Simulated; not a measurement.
Working through a ladder of methods at one geometry of CH3AlO2, SMILES O=[CH][AlH][OH]

Computed with an electronic-structure code, Python API.

`ch3alo2.xyz`
```text
7

O    -1.14540   -1.98170    0.71090
C    -0.72410   -1.18990   -0.13890
Al    0.40150    0.30580    0.40450
O     1.21800    1.44350   -0.84540
H    -0.93380   -1.34970   -1.20710
H     0.74960    0.55120    1.96520
H     0.49550    2.15280   -0.93490
```

Interactive session:
```pycon
>>> from pathlib import Path
>>> import dft as az
>>> import numpy as np
>>> BASIS_SET = "def2-SVP"
>>> molecule = az.Crystal.molecule_from_extxyz("ch3alo2.xyz")
>>> base = molecule.calculation().basis(gaussian=BASIS_SET)
>>> print("functional    E (Ha)        dipole (D)   HOMO (eV)  LUMO (eV)")
functional    E (Ha)        dipole (D)   HOMO (eV)  LUMO (eV)
>>> for name in ["hf", "lc_wpbe", "revpbe", "pbe0", "r2scan", "lda"]:
...     r = base.functional(name).forces().orbitals().run(runs_dir="runs").report
...     lines = Path(r["orbitals_path"]).read_text().splitlines()
...     field_of = lambda key: [line.split("=")[1].strip() for line in lines if line.startswith(key)]
...     orbitals = [(27.211386 * float(e), s, float(n)) for e, s, n in zip(field_of("Ene="), field_of("Spin="), field_of("Occup="))]
...     homo = max(e for e, _, n in orbitals if n > 0.5)
...     lumo = min(e for e, _, n in orbitals if n < 0.5)
...     dipole = 4.803205 * np.linalg.norm(r["charge_distribution"]["dipole_moment_e_ang"])
...     print(f"{name:10s} {r['free_energy_ev'] / 27.211386246:14.6f} {dipole:9.3f} {homo:11.3f} {lumo:10.3f}")
...
hf            -431.018434     2.322     -10.708      0.560
lc_wpbe       -432.347716     2.090      -9.535     -0.346
revpbe        -432.447403     1.841      -5.317     -3.534
pbe0          -432.227437     1.995      -6.886     -2.666
r2scan        -432.424242     1.969      -5.681     -3.497
lda           -430.048685     1.936      -5.469     -3.870
```

What to keep in mind:
- Total energies depend on the basis set; only differences at equal settings carry meaning.
- The geometry is a force-field or estimated start, not a minimum of this method, and the basis set is short of its limit. A lower total doesn't mark the better method: functionals have no common bound, and MP2 and coupled cluster aren't variational.
- Levels such as HOMO and LUMO are orbital energies: with these approximate functionals they aren't the ionisation energy and electron affinity, and their gap isn't the fundamental gap.
- It ran for 10 s on 1 thread of Arm Neoverse V2, with other jobs on the host, peak memory 0.21 GiB.
